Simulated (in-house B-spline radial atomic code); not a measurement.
# C⁴⁺: excited configurations

How much energy does it take to promote electrons of C⁴⁺ to other shells? Each configuration is solved by itself and compared with the reference.

The numbers are computed with in-house B-spline radial atomic code version 1 (non-relativistic M06-2X, spin-polarised, spherical fractional occupations, point nucleus, basis-set limit), except any that are marked as measured or tabulated.

## Step 1: The system

| Property | Result |
| --- | --- |
| element | carbon (Z = 6) |
| charge | +4 |
| electrons | 2 |
| configuration | 1s2 |
| Hamiltonian | non-relativistic |
| nucleus | point |

Where spins are not typed, each open shell is filled with up spins first.

## Step 2: The reference configuration

Input settings:

```ini
Z = 6
electrons = 2.0
configuration = 1s2
hamiltonian = nr
method = m062x
spin_polarised = True
```

From the run's result record (rounded, not every field):

```text
{
  "status": "converged",
  "scf [iteration, energy, orbital gradient]": [
    [1, -32.4078518499, 0.0153],
    [2, -32.4090924435, 0.000459],
    [3, -32.4090935814, 0.000241],
    [4, -32.4090938678, 0.000126],
    [5, -32.4090939666, 8.87e-06],
    [6, -32.409093967, 4.01e-07],
    [7, -32.409093967, 1.16e-08]
  ],
  "energy [hartree]": {"total": -32.409093967, "kinetic": 32.3652649104, "nuclear": -68.2427193423, "coulomb": 7.03697554971, "exact_exchange": -1.89998339842, "xc": -1.6686316864},
  "orbitals [hartree, bohr; up spins, the down spins are equal]": [
    ["name", "occ", "eps", "<r>", "<r^2>", "<1/r>", "r_max", "density_at_nucleus"],
    ["1s up", 1.0, -13.776836, 0.26771, 0.096617, 5.6869, 0.17292, 62.104]
  ],
  "sum_r [bohr^k]": {"-1": 11.37379, "1": 0.5354124, "2": 0.1932346},
  "density_at_nucleus [bohr^-3]": 124.2077,
  "spin_density_at_nucleus [bohr^-3]": 0.0,
  "mass_velocity [hartree]": -0.07636181,
  "darwin [hartree]": 0.06233765
}
```

It took 0.12 s on 1 thread, shared host.

Meta-GGA runs start from a PBE run whose iterations are not counted.

## Step 3: Configuration 1s1 2s1

Input settings:

```ini
Z = 6
electrons = 2.0
configuration = 1s1 2s1
hamiltonian = nr
method = m062x
spin_polarised = True
```

Results of the run:

```text
{
  "status": "converged",
  "iterations": 8,
  "energy [hartree]": {"total": -21.4241158247, "kinetic": 21.4249030584, "nuclear": -43.8798902061, "coulomb": 3.41862034683, "exact_exchange": -1.28522638496, "xc": -1.10252263887},
  "orbitals [hartree, bohr; first row names the columns]": [
    ["name", "occ", "eps", "<r>"],
    ["1s up", 1.0, -16.186596, 0.25172],
    ["2s up", 1.0, -3.2815167, 1.0978]
  ],
  "sum_r [bohr^k]": {"-1": 7.313315, "1": 1.349517, "2": 1.490543},
  "energy_minus_base [hartree]": 10.9849781
}
```

Wall time 0.03 s (1 thread, shared host).

energy_minus_base is the energy less that of the reference run.

## Step 4: Configuration 1s0,1 2s0,1

In configurations, two counts after a shell (as in p1,2) give the electrons with spin up and with spin down.

Input settings:

```ini
Z = 6
electrons = 2.0
configuration = 1s0,1 2s0,1
hamiltonian = nr
method = m062x
spin_polarised = True
```

Results of the run:

```text
{
  "status": "converged",
  "iterations": 8,
  "energy [hartree]": {"total": -21.4241158247, "kinetic": 21.4249030584, "nuclear": -43.8798902061, "coulomb": 3.41862034683, "exact_exchange": -1.28522638496, "xc": -1.10252263887},
  "orbitals [hartree, bohr; first row names the columns]": [
    ["name", "occ", "eps", "<r>"],
    ["1s down", 1.0, -16.186596, 0.25172],
    ["2s down", 1.0, -3.2815167, 1.0978]
  ],
  "sum_r [bohr^k]": {"-1": 7.313315, "1": 1.349517, "2": 1.490543},
  "energy_minus_base [hartree]": 10.9849781
}
```

It took 0.03 s on 1 thread, shared host.

## Step 5: All configurations in order

| net move | configuration | 2|M_S|+1 | energy above the reference (eV) | largest <r> (bohr) |
| --- | --- | --- | --- | --- |
| 1s → 2s | 1s1 2s1 | 3 | 298.92 | 1.10 |
| 1s → 2s, spins typed | 1s0,1 2s0,1 | 3 | 298.92 | 1.10 |

What this shows: The reference has 2|M_S|+1 = 1; 2 of the configurations differ from it in spin. 

Members of this set that are not shown: 2 used exact exchange with fractional occupations of an open shell, which is unsound here.
